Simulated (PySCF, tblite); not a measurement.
# C₆H₅BrN₂: geometry, infrared bands and NMR shifts

What infrared bands and NMR shifts should C₆H₅BrN₂ (`N#C[C@@H]1[C@H](Br)C[C@H]1C#N`) show?

Programs: tblite 0.8.0 and PySCF 2.14.0, with density-fitted response routines of our own. Each step states its level of theory. These are calculated values for one molecule in the gas phase, unless marked as measured. Atoms count from 0, in the outputs and in this text.

### 1 Starting geometry

14 atoms, charge 0, multiplicity 1; geometry from: force field or distance geometry start.

Bonds of the start (Å): N0–C1 1.15, C1–C2 1.45, C2–C3 1.51, C3–Br4 1.91, C3–C5 1.53, C5–C6 1.53, C6–C7 1.43, C7–N8 1.15, C6–C2 1.54, C2–H9 1.10, C3–H10 1.11, C5–H11 1.10, C5–H12 1.08, C6–H13 1.09.

### 2 Relaxing the molecule with GFN2-xTB

What the job is given:

```
{"job": {"kind": "relax", "xc": "GFN2-xTB", "basis": "xTB"}, "charge": 0, "multiplicity": 1}
N      0.956000     2.626200     1.421700
C      0.591900     1.569800     1.142700
C      0.184000     0.216200     0.827200
C      1.174300    -0.591100     0.021700
Br     2.201400     0.554500    -1.105300
C     -0.048000    -1.148700    -0.701300
C     -0.647600     0.242600    -0.464400
C     -2.067800     0.288600    -0.268600
N     -3.212800     0.318500    -0.129000
H     -0.283200    -0.354300     1.639800
H      1.744900    -1.340300     0.618500
H     -0.542000    -1.958000    -0.143200
H      0.160600    -1.392600    -1.734700
H     -0.212500     0.968100    -1.147100
```

The run is started by

```bash
OMP_NUM_THREADS=1 python probes_run.py task.json out
```

The driver reads the jobs from task.json and runs them one after another.

The log of the run:

```text
step      E/eV     max force
  0    -685.79735    2.491
  1    -685.92431    3.847
  2    -685.96374    3.457
  3    -686.12475    1.103
  4    -686.17725    0.617
  5    -686.21933    2.105
  6    -686.21811    2.290
  7    -686.26148    0.525
  8    -686.27575    0.366
  9    -686.29659    0.576
 10    -686.30819    0.489
 11    -686.32120    0.270
 12    -686.33061    0.299
 13    -686.33847    0.320
 14    -686.34503    0.322
 15    -686.35126    0.220
 16    -686.35639    0.175
 17    -686.35985    0.160
 18    -686.36244    0.168
 19    -686.36512    0.156
 20    -686.36823    0.181
 21    -686.37133    0.206
 22    -686.37395    0.139
 23    -686.37646    0.142
 24    -686.37994    0.187
 25    -686.38500    0.397
 26    -686.39073    0.487
 27    -686.39569    0.308
 28    -686.39930    0.142
 29    -686.40225    0.167
 30    -686.40515    0.215
 31    -686.40783    0.268
 32    -686.40988    0.129
 33    -686.41144    0.275
 34    -686.41329    0.135
 35    -686.41546    0.243
 36    -686.41660    0.203
 37    -686.41767    0.098
 38    -686.41865    0.087
 39    -686.41960    0.092
 40    -686.42048    0.118
 41    -686.42141    0.120
 42    -686.42253    0.109
 43    -686.42376    0.096
 44    -686.42486    0.087
 45    -686.42580    0.103
 46    -686.42670    0.078
 47    -686.42753    0.073
 48    -686.42813    0.104
 49    -686.42863    0.071
 50    -686.42909    0.065
 51    -686.42974    0.044
 52    -686.43014    0.047
 53    -686.43051    0.053
 54    -686.43077    0.054
 55    -686.43100    0.048
 56    -686.43122    0.033
 57    -686.43143    0.055
 58    -686.43162    0.066
 59    -686.43177    0.047
 60    -686.43187    0.023
 61    -686.43195    0.025
 62    -686.43202    0.043
 63    -686.43213    0.050
 64    -686.43232    0.035
 65    -686.43253    0.050
 66    -686.43271    0.044
 67    -686.43276    0.082
 68    -686.43293    0.038
 69    -686.43306    0.025
 70    -686.43317    0.057
 71    -686.43332    0.045
 72    -686.43341    0.044
 73    -686.43269    0.178
 74    -686.43360    0.024
 75    -686.43370    0.024
 76    -686.43317    0.182
 77    -686.43395    0.050
 78    -686.43408    0.048
 79    -686.42990    0.428
 80    -686.43440    0.042
 81    -686.43465    0.048
 82    -686.43187    0.350
 83    -686.43547    0.063
 84    -686.43605    0.065
 85    -686.43162    0.472
 86    -686.43710    0.049
 87    -686.43780    0.072
 88    -686.43200    0.516
 89    -686.43896    0.085
 90    -686.43964    0.082
 91    -686.43796    0.414
 92    -686.44090    0.054
 93    -686.44144    0.094
 94    -686.44151    0.201
 95    -686.44263    0.148
 96    -686.44303    0.092
 97    -686.44408    0.179
 98    -686.44452    0.109
 99    -686.44475    0.055
100    -686.44502    0.085
101    -686.44522    0.035
102    -686.44538    0.036
103    -686.44547    0.047
104    -686.44555    0.040
105    -686.44574    0.058
106    -686.44595    0.081
107    -686.44613    0.040
108    -686.44624    0.026
109    -686.44629    0.070
110    -686.44634    0.057
111    -686.44642    0.020
112    -686.44648    0.018
113    -686.44653    0.022
114    -686.44657    0.022
115    -686.44660    0.022
116    -686.44662    0.020
117    -686.44665    0.017
118    -686.44667    0.010
```

Step by step: (not every step is listed) (the energy doesn't fall at every step)

```
step  energy from step 0 (eV)  largest force (eV/Å)
   0                   0.0000                2.4907
   1                  -0.1270                3.8472
   2                  -0.1664                3.4572
   3                  -0.3274                1.1028
   4                  -0.3799                0.6169
   5                  -0.4220                2.1053
   6                  -0.4208                2.2901
   7                  -0.4641                0.5249
   8                  -0.4784                0.3657
  18                  -0.5651                0.1684
  28                  -0.6019                0.1423
  38                  -0.6213                0.0866
  48                  -0.6308                0.1038
  58                  -0.6343                0.0661
  68                  -0.6356                0.0378
  78                  -0.6367                0.0482
  88                  -0.6346                0.5165
  98                  -0.6472                0.1095
 108                  -0.6489                0.0261
 113                  -0.6492                0.0223
 114                  -0.6492                0.0223
 115                  -0.6492                0.0220
 116                  -0.6493                0.0200
 117                  -0.6493                0.0173
 118                  -0.6493                0.0100
```

Close pairs (by a distance rule), those that changed most:

```csv
bond,before (Å),after (Å),change (Å)
C3–Br4,1.907,1.956,+0.049
C2–C3,1.510,1.544,+0.033
C3–H10,1.115,1.089,-0.026
C2–C6,1.536,1.560,+0.023
C5–C6,1.533,1.545,+0.012
C5–H11,1.100,1.088,-0.012
C7–N8,1.154,1.143,-0.011
C1–C2,1.449,1.438,-0.010
```

The final coordinates are the input of the step that follows.

### 3 Vibrational analysis with GFN2-xTB

What the job is given:

```
{"job": {"kind": "ir", "xc": "GFN2-xTB", "basis": "xTB"}, "charge": 0, "multiplicity": 1}
N      1.397536     2.738182     0.503924
C      0.866400     1.737049     0.643978
C      0.172147     0.485078     0.781095
C      0.922239    -0.754257     0.247441
Br     2.861023    -0.614422     0.028917
C      0.086626    -0.721023    -1.033456
C     -0.875591     0.280755    -0.356049
C     -2.088546    -0.321920     0.122698
N     -3.035674    -0.819156     0.524340
H     -0.208447     0.394374     1.802472
H      0.746793    -1.637170     0.860755
H     -0.347266    -1.670629    -1.340953
H      0.614967    -0.274252    -1.873474
H     -1.112886     1.176919    -0.933856
```

The log of the run:

```text
mode    cm-1     km/mol
  1      36.6      7.36
  2      98.3      5.11
  3     122.2     19.19
  4     132.7      2.67
  5     206.1      2.25
  6     267.8      3.10
  7     289.9      4.60
  8     430.4      7.57
  9     502.9      2.31
 10     515.0     11.08
 11     539.8      2.23
 12     612.2      2.23
 13     753.4      1.28
 14     856.1      4.95
 15     920.2      3.47
 16     978.2      0.84
 17    1008.0      0.52
 18    1020.8      2.51
 19    1055.2      9.54
 20    1097.2      0.71
 21    1102.0      1.17
 22    1144.8      5.55
 23    1153.3      7.75
 24    1189.3     13.15
 25    1214.5      8.50
 26    1251.3     31.84
 27    1252.4      4.00
 28    1294.3      1.04
 29    1456.9      6.25
 30    2408.8     69.44
 31    2410.2    259.66
 32    2953.2      3.08
 33    2966.0      4.59
 34    2986.5      4.55
 35    3022.3     10.31
 36    3026.2      9.68
```

Which atoms move in the most intense modes:

```
cm⁻¹  km/mol                               atoms
 122    19.2           N8 41 %, C6 14 %, N0 11 %
 515    11.1                    C7 43 %, C3 16 %
1189    13.2                   H10 52 %, C3 16 %
1251    31.8         H12 37 %, H10 15 %, C5 13 %
2409    69.4  C7 41 %, N8 27 %, C1 19 %, N0 12 %
2410   259.7  C1 41 %, N0 27 %, C7 19 %, N8 12 %
3022    10.3                            H11 83 %
3026     9.7                            H12 85 %
```

### 4 Shielding tensors: PBE0/pcSseg-1

Same as in step 3 but for these lines:

```diff
@@ -1,2 +1,2 @@
-{"job": {"kind": "ir", "xc": "GFN2-xTB", "basis": "xTB"}, "charge": 0, "multiplicity": 1}
+{"job": {"kind": "nmr", "xc": "PBE0", "basis": "pcSseg-1"}, "charge": 0, "multiplicity": 1}
 N      1.397536     2.738182     0.503924
```

With the program's defaults for keys left out, this is: GIAO PBE0/pcSseg-1 NMR shielding, non-relativistic, gas phase.

The log of the run:

```text
coarse grid: 61016 points
cycle   1  E = -2914.1271838921  dE =  2.460e-01  |g| = 8.963e-01  |ddm| = 3.783e+00
cycle   2  E = -2913.7514261843  dE =  3.758e-01  |g| = 1.468e+00  |ddm| = 1.889e+00
cycle   3  E = -2914.1941720543  dE = -4.427e-01  |g| = 4.110e-01  |ddm| = 1.536e+00
cycle   4  E = -2914.2271979044  dE = -3.303e-02  |g| = 6.158e-02  |ddm| = 2.731e-01
cycle   5  E = -2914.2276660825  dE = -4.682e-04  |g| = 1.954e-02  |ddm| = 5.930e-02
cycle   6  E = -2914.2277421451  dE = -7.606e-05  |g| = 8.211e-03  |ddm| = 1.863e-02
cycle   7  E = -2914.2277526517  dE = -1.051e-05  |g| = 3.651e-03  |ddm| = 7.897e-03
cycle   8  E = -2914.2277554271  dE = -2.775e-06  |g| = 7.166e-04  |ddm| = 2.852e-03
final grid: 129168 points
cycle   9  E = -2914.2277997065  dE =  2.359e-07  |g| = 1.357e-03  |ddm| = 2.547e-03
cycle  10  E = -2914.2277982917  dE =  1.415e-06  |g| = 2.871e-03  |ddm| = 3.463e-03
cycle  11  E = -2914.2278000821  dE = -1.790e-06  |g| = 3.720e-04  |ddm| = 2.321e-03
cycle  12  E = -2914.2278001088  dE = -2.669e-08  |g| = 4.029e-05  |ddm| = 2.892e-04
cycle  13  E = -2914.2278001091  dE = -2.997e-10  |g| = 1.178e-05  |ddm| = 3.843e-05
converged SCF energy = -2914.2278001091

GIAO shielding tensors (ppm)
atom      isotropic    diamagn.    paramagn.     s11        s22        s33       span
  0 N      -51.645     339.075    -390.720   -220.303   -204.401    269.770    490.073
  1 C       65.638     258.559    -192.921    -52.583    -44.130    293.626    346.210
  2 C      147.374     248.710    -101.336    131.054    137.905    173.163     42.109
  3 C      132.448     245.026    -112.578     95.100    137.861    164.383     69.283
  4 Br    2036.277    3120.392   -1084.114   1478.522   1707.464   2922.846   1444.324
  5 C      146.062     246.226    -100.164    126.513    132.610    179.062     52.549
  6 C      162.570     249.259     -86.689    152.032    160.159    175.520     23.488
  7 C       62.106     259.133    -197.027    -57.943    -51.060    295.320    353.263
  8 N      -39.981     339.170    -379.151   -206.387   -193.048    279.491    485.878
  9 H       28.230      28.775      -0.545     24.063     27.508     33.118      9.055
 10 H       26.825      29.025      -2.200     20.804     26.932     32.738     11.934
 11 H       28.732      28.880      -0.148     24.930     27.013     34.254      9.324
 12 H       28.685      28.837      -0.151     24.793     29.149     32.114      7.321
 13 H       28.600      28.528       0.073     23.482     28.627     33.693     10.211
```

Run time: 41 s. Hardware: 1 thread of Arm Neoverse V2, shared host; peak memory 0.87 GiB.

The references, computed at this level on geometries of the same kind, shield at (ppm): ¹H TMS 31.72, ¹³C TMS 186.9, ¹⁵N NH3 267.7, ⁷⁹Br HBr 2622. Their shielding less the atom's gives the shift. The references are single molecules in the gas phase, so shifts against H2O, NH3, PH3, H3PO4 or CFCl3 are not on the usual liquid scales and can be off by tens of ppm.

```
atoms                           environment  σ (ppm)  δ (ppm)  δ scaled to CDCl3
   C7                        nitrile carbon     62.1    124.8              119.9
   C1                        nitrile carbon     65.6    121.3              116.5
   C3                   sp3 CH bonded to Br    132.4     54.5               36.4
   C5                     sp3 CH2 in a ring    146.1     40.9               38.0
   C2                 sp3 CH α to a nitrile    147.4     39.6               36.7
   C6                 sp3 CH α to a nitrile    162.6     24.4               21.9
  H10    hydrogen on an sp3 CH bonded to Br    26.82     4.89               4.72
   H9  hydrogen on an sp3 CH α to a nitrile    28.23     3.49               3.39
  H13  hydrogen on an sp3 CH α to a nitrile    28.60     3.12               3.04
  H12      hydrogen on an sp3 CH2 in a ring    28.69     3.03               2.96
  H11      hydrogen on an sp3 CH2 in a ring    28.73     2.98               2.92
   N0                      nitrile nitrogen    -51.6    319.4                  –
   N8                      nitrile nitrogen    -40.0    307.7                  –
  Br4                   bromine bonded to C     2036      586                  –
```

The scaled column applies a straight-line fit of computed shieldings to shifts measured in CDCl3, with any fitted terms for Cl, Br or S neighbours (root-mean-square error 0.16 ppm for H, 1.9 ppm for C).

Charges from the same density, by scheme (e):

```
atoms  Mulliken    IAO  Hirshfeld  ESP fit
   N0     -0.21  -0.22      -0.21    -0.39
   C1      0.17   0.13       0.07     0.22
   C2     -0.19  -0.14       0.00     0.25
   C3     -0.20  -0.14       0.00    -0.47
  Br4     -0.07  -0.04      -0.02    -0.02
   C5     -0.01  -0.25      -0.06     0.07
   C6     -0.31  -0.14       0.01    -0.23
   C7      0.17   0.13       0.09     0.33
   N8     -0.23  -0.23      -0.21    -0.43
```

Mayer bond orders: N0–C1 3.05, C1–C2 0.99, C2–C3 0.92, C3–Br4 1.07, C3–C5 0.96, C5–C6 1.00, C6–C7 0.97, C7–N8 3.06, C6–C2 0.93.

Ring of atoms C2, C3, C5, C6: NICS(0) -1.4, NICS(1) -1.1, NICS(1)zz 3.4 ppm (means of both faces).

The fields below are evaluated on a grid from the run's orbitals.

Frontier orbitals at PBE0/pcSseg-1, with the share of their density that lies nearest to each atom:

| orbital | energy (eV) | lies on |
| --- | --- | --- |
| HOMO | -8.56 | Br4 83 % |
| LUMO | -1.03 | Br4 36 %; C3 24 % |

ELF in a plane through or near 5 of the atoms.

Ten even steps from ' ' (0.00) to '@' (0.90):
```
                                                        
                                                        
                ..                                      
            ::----::::..                                
          ::==++======--..              ....            
          --++****####++..          ::--------::        
          ::==**%%##**##**--::    --**######%%##++..    
          ..--++##**%%@@**++**----**##@@%%##@@@@##::    
              ::++**%%@@::--%%++**##::++**::@@@@%%--    
                  ..==**==--##==**##==**@@##@@@@##::    
        ::++####++..==##@@##..  ..::++####****++--      
      ::==%%@@@@##**##**--::++..    ..--------..        
      ::==%%%%::----@@##::****::..                      
      ..--##++##==::####++**==::--==                    
        ..++##::--**##--....  ..==++::                  
          --##@@@@@@##--        ....                    
          ::++%%@@%%**--                                
            --++**++--..                                
                                                        
                                                        
```
The map spans 11.3 Å across and 9.0 Å up, centred on the molecule. Atoms in the plane (x, y in Å): C2 (-0.4, 0.6), C3 (-0.6, -0.9), Br4 (-2.4, -1.6), C7 (2.0, 0.6), N8 (3.0, 0.7).

On the surface of density 0.002 e/bohr³ the electrostatic potential runs from -1.51 V near N0 to 1.70 V near H9.

### 5 What came out

| quantity | value |
| --- | --- |
| strongest single infrared mode (GFN2-xTB) | 2410 cm⁻¹, 260 km/mol |
| zero-point energy (GFN2-xTB) | 60.4 kcal/mol |
| ¹³C shifts against TMS (PBE0/pcSseg-1) | 124.8, 121.3, 54.5, 40.9, 39.6, 24.4 ppm |
| ¹H shifts against TMS (PBE0/pcSseg-1) | 4.89, 3.49, 3.12, 3.03, 2.98 ppm |
| ¹⁵N shifts against NH3 (PBE0/pcSseg-1) | 319.4, 307.7 ppm |
| ⁷⁹Br shifts against HBr (PBE0/pcSseg-1) | 586 ppm |
| surface potential, least and greatest | -1.51 V and 1.70 V |

What this shows: Relaxing lowered the energy by 0.649 eV in 118 steps; the close pair that moved most is C3–Br4, from 1.907 to 1.956 Å. No mode is imaginary among the 36: a minimum at this level. GFN2-xTB is a fitted tight-binding method: band positions and strengths are rough. Its intensities can rank the bands wrongly. C3 stands next to heavy halogen, whose spin-orbit shielding this run leaves out, so the computed shift lies too far downfield, most of all for carbon beside Br or I. The most deshielded hydrogen is H10 (hydrogen on an sp3 CH bonded to Br), at 4.89 ppm: its carbon carries Br, which withdraws density. At PBE0/pcSseg-1: Shielding is most anisotropic at Br4 (span 1444 ppm, paramagnetic term -1084 ppm). By nearest atom (PBE0/pcSseg-1), the HOMO sits on Br4 83 % and the LUMO on Br4 36 %; C3 24 %. Spin-orbit coupling is left out, which matters for shieldings and couplings at and beside the heavy atoms.
